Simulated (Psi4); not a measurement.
# WH2O4 (SMILES [O]=[W](=[O])([OH])[OH]) at revPBE/def2-SVP (core potential)

Aim: the vertical ionisation energy of WH2O4 at revPBE/def2-SVP (core potential), from 2 runs. 

The results are computed with Psi4 1.11.

### 1 The system as given

WH2O4: 7 atoms, total charge 0, spin state singlet. As SMILES, `[O]=[W](=[O])([OH])[OH]`. The coordinates come from a PBE0-D4/def2-TZVP relaxation. This is one conformer, not always the lowest.

Bond lengths: O1–W2 1.704 Å, W2–O3 1.704 Å, W2–O4 1.881 Å, W2–O5 1.881 Å, O4–H6 0.960 Å, O5–H7 0.960 Å. Angles: O1–W2–O3 108.9°, O1–W2–O4 109.9°, O1–W2–O5 108.7°, O3–W2–O4 108.7°, O3–W2–O5 109.9°, O4–W2–O5 110.7°, W2–O4–H6 125.0°, W2–O5–H7 125.0°.

### 2 The energy at revPBE/def2-SVP (core potential)

Input file h2o4w.dat:

```
memory 2.2 GB

molecule {
  O     -1.405490     1.320440     0.101460
  W     -0.074460     0.262990     0.223380
  O      0.838560     0.682730     1.599940
  O     -0.678990    -1.507810     0.417510
  O      0.980910     0.441080    -1.323670
  H     -1.588940    -1.793310     0.309900
  H      1.928400     0.593870    -1.328530
  units angstrom
  symmetry c1
  no_reorient
  no_com
}

set {
  puream               true
  e_convergence        1e-09
  d_convergence        1e-08
  scf_type             pk
  dft_radial_points    99
  dft_spherical_points 590
}

e, wfn = energy('revpbe/def2-SVP', return_wfn=True)
oeprop(wfn, 'MAYER_INDICES', 'QUADRUPOLE', 'WIBERG_LOWDIN_INDICES', title='REVPBE')
print_variables()
```

Command:

```bash
$ psi4 h2o4w.dat h2o4w.out -n 1
```

h2o4w.out:

```text
[...]
    !!!  WARNING: ECP capability is in beta. Please check occupations closely.  !!!
[...]
  Running in c1 symmetry.
[...]
  Nuclear repulsion =  223.985924966119768
[...]
  Multiplicity = 1
[...]
  Nalpha       = 24
  Nbeta        = 24
[...]
    Number of basis functions: 98
[...]
   @RKS iter   1:  -367.90040401545303   -1.75589e-02   1.78645e-02 ADIIS/DIIS
[...]
   @RKS iter  15:  -369.14503297735934   -9.66338e-13   6.22421e-09 DIIS
[...]
    Orbital Energies [Eh]
    ---------------------
    Doubly Occupied:
       1A    -18.811642     2A    -18.811575     3A    -18.776964
       4A    -18.776900     5A     -2.921567     6A     -1.622325
       7A     -1.618215     8A     -1.613969     9A     -0.922224
      10A     -0.914285    11A     -0.827451    12A     -0.813323
      13A     -0.495293    14A     -0.494932    15A     -0.379112
      16A     -0.375131    17A     -0.373938    18A     -0.356950
      19A     -0.328786    20A     -0.309519    21A     -0.308276
      22A     -0.289288    23A     -0.287094    24A     -0.261390
[...]
  @RKS Final Energy:  -369.14503297735934
   => Energetics <=
    Nuclear Repulsion Energy =            223.9859249661197680
    One-Electron Energy =                -974.2911215169398247
    Two-Electron Energy =                 423.8343068056853440
    DFT Exchange-Correlation Energy =     -42.6741432322246723
    Empirical Dispersion Energy =           0.0000000000000000
    VV10 Nonlocal Energy =                  0.0000000000000000
    Total Energy =                       -369.1450329773593353
[...]
 Multipole Moments:
 ------------------------------------------------------------------------------------
     Multipole            Electronic (a.u.)      Nuclear  (a.u.)        Total (a.u.)
 ------------------------------------------------------------------------------------
 L = 1.  Multiply by 2.5417464519 to convert [e a0] to [Debye]
 Dipole X            :          5.5758768           -5.3348102            0.2410665
 Dipole Y            :        -19.7001047           18.8480150           -0.8520897
 Dipole Z            :        -16.7306510           16.0071330           -0.7235180
 Magnitude           :                                                    1.1435245
 L = 2.  Multiply by 1.3450342976 to convert [e a0^2] to [Debye ang]
 Quadrupole XX       :       -169.3606285          139.7552357          -29.6053927
 Quadrupole XY       :        -13.3647121           18.2312501            4.8665380
[...]
```

Run time: 13 s. Hardware: 1 thread of Intel Xeon 6975P-C (Granite Rapids), shared host; peak memory 1.2 GiB.

### 3 The doublet cation: energy and forces at U-revPBE/def2-SVP (core potential)

Input file job.json:

```json
{
  "schema_name": "qcschema_input",
  "schema_version": 1,
  "molecule": {
    "schema_name": "qcschema_molecule",
    "schema_version": 2,
    "symbols": ["O", "W", "O", "O", "O", "H", "H"],
    "geometry": [-2.65599117, 2.49526996, 0.19173161, -0.14070901, 0.49697907, 0.42212702, 1.58464874, 1.29017272, 3.02344842, -1.28310514, -2.84934795, 0.78897955, 1.85365125, 0.8335204, -2.50137378, -3.00266143, -3.38886476, 0.58562613, 3.64414786, 1.12225165, -2.51055785],
    "molecular_charge": 1,
    "molecular_multiplicity": 2,
    "fix_symmetry": "c1",
    "fix_com": true,
    "fix_orientation": true
  },
  "driver": "gradient",
  "model": {
    "method": "revpbe",
    "basis": "def2-SVP"
  },
  "keywords": {
    "reference": "uks",
    "puream": true,
    "e_convergence": 1e-09,
    "d_convergence": 1e-08,
    "scf_type": "pk",
    "dft_radial_points": 99,
    "dft_spherical_points": 590,
    "maxiter": 100
  }
}
```

Command:

```bash
$ psi4 --qcschema job.json -n 1 --memory 2200MB
```

stdout, shortened:

```text
[...]
    !!!  WARNING: ECP capability is in beta. Please check occupations closely.  !!!
[...]
  Running in c1 symmetry.
[...]
  Nuclear repulsion =  223.985925013187341
[...]
  Multiplicity = 2
[...]
  Nalpha       = 24
  Nbeta        = 23
[...]
    Number of basis functions: 98
[...]
   @UKS iter   1:  -367.83464249547569    2.04989e-01   1.48959e-02 DIIS/ADIIS
[...]
   @UKS iter  23:  -368.75200845097322   -5.68434e-14   3.46270e-09 DIIS
[...]
   @S^2 Observed:                7.622005234E-01
[...]
  @UKS Final Energy:  -368.75200845097322
   => Energetics <=
    Nuclear Repulsion Energy =            223.9859250131873409
    One-Electron Energy =                -961.9410787316872984
    Two-Electron Energy =                 411.4973726724786047
    DFT Exchange-Correlation Energy =     -42.2942274049518119
    Empirical Dispersion Energy =           0.0000000000000000
    VV10 Nonlocal Energy =                  0.0000000000000000
    Total Energy =                       -368.7520084509732214
[...]
 Multipole Moments:
 ------------------------------------------------------------------------------------
     Multipole            Electronic (a.u.)      Nuclear  (a.u.)        Total (a.u.)
 ------------------------------------------------------------------------------------
 L = 1.  Multiply by 2.5417464519 to convert [e a0] to [Debye]
 Dipole X            :          5.3414193           -5.3348103            0.0066091
 Dipole Y            :        -18.8717026           18.8480149           -0.0236877
 Dipole Z            :        -16.0270662           16.0071330           -0.0199333
 Magnitude           :                                                    0.0316563
[...]
  -Total Gradient:
     Atom            X                  Y                   Z
    ------   -----------------  -----------------  -----------------
       1        0.043375065971    -0.041835307297     0.000878851385
       2       -0.018274380952     0.064555573226     0.054844091278
       3       -0.026607790959    -0.017404615449    -0.051202513213
       4       -0.022776824219    -0.017096543013    -0.002038860711
       5        0.026667185593     0.003352520735    -0.009635520036
       6        0.022421221711     0.012847324917     0.001274570606
       7       -0.024802410143    -0.004424372215     0.005874840236
[...]
```

The result, in JSON:

```text
{
 "driver": "gradient",
 "model": {
  "method": "revpbe",
  "basis": "def2-SVP"
 },
 "success": true,
 "return_result": [0.04337506597146129, -0.04183530729740989, 0.0008788513846224692, -0.018274380952206164, 0.06455557322646452, 0.0548440912779726, -0.026607790958556476, -0.017404615449406594, -0.051202513212803, -0.022776824218637748, -0.017096543012779936, -0.002038860710981999, 0.026667185592628262, 0.0033525207354919914, -0.009635520035934514, 0.022421221711402872, 0.012847324916728797, 0.001274570605738344, -0.0248024101430091, -0.0044243722147112585, 0.005874840235511082],
 "properties": {
  "calcinfo_nbasis": 98,
  "calcinfo_nmo": 98,
  "calcinfo_nalpha": 24,
  "calcinfo_nbeta": 23,
  "calcinfo_natom": 7,
  "nuclear_repulsion_energy": 223.98592501318734,
  "return_energy": -368.7520084509732,
  "return_gradient": [0.04337506597146129, -0.04183530729740989, 0.0008788513846224692, -0.018274380952206164, 0.06455557322646452, 0.0548440912779726, -0.026607790958556476, -0.017404615449406594, -0.051202513212803, -0.022776824218637748, -0.017096543012779936, -0.002038860710981999, 0.026667185592628262, 0.0033525207354919914, -0.009635520035934514, 0.022421221711402872, 0.012847324916728797, 0.001274570605738344, -0.0248024101430091, -0.0044243722147112585, 0.005874840235511082],
  "scf_one_electron_energy": -961.9410787316873,
  "scf_two_electron_energy": 411.4973726724786,
  "scf_xc_energy": -42.29422740495181,
  "scf_dipole_moment": [0.006609058914334831, -0.02368770565972511, -0.01993327086864838],
  "scf_total_energy": -368.7520084509732,
  "scf_total_gradient": [0.04337506597146129, -0.04183530729740989, 0.0008788513846224692, -0.018274380952206164, 0.06455557322646452, 0.0548440912779726, -0.026607790958556476, -0.017404615449406594, -0.051202513212803, -0.022776824218637748, -0.017096543012779936, -0.002038860710981999, 0.026667185592628262, 0.0033525207354919914, -0.009635520035934514, 0.022421221711402872, 0.012847324916728797, 0.001274570605738344, -0.0248024101430091, -0.0044243722147112585, 0.005874840235511082],
  "scf_iterations": 23
 }
}
```

Wall time 31 s (1 thread of Intel Xeon 6975P-C (Granite Rapids), shared host); peak memory 1.2 GiB.

### 4 Results

At revPBE/def2-SVP (core potential):

```
                                          quantity          value
                       singlet WH2O4: total energy  -369.14503 Eh
                      singlet WH2O4: dipole moment         2.91 D
                        singlet WH2O4: HOMO energy       -7.11 eV
                        singlet WH2O4: LUMO energy       -2.13 eV
                      singlet WH2O4: HOMO–LUMO gap        4.98 eV
                      doublet cation: total energy  -368.75201 Eh
doublet cation: HOMO energy (highest over α and β)      -14.34 eV
 doublet cation: LUMO energy (lowest over α and β)      -14.17 eV
                              doublet cation: ⟨S²⟩          0.762
          doublet cation: largest force on an atom     4.456 eV/Å
vertical ionisation energy (to the doublet cation)      10.695 eV
```

In words: Removing an electron at fixed nuclei costs 10.69 eV (247 kcal/mol). The negative HOMO energy of the first species, 7.11 eV, lies 3.58 eV below that difference.
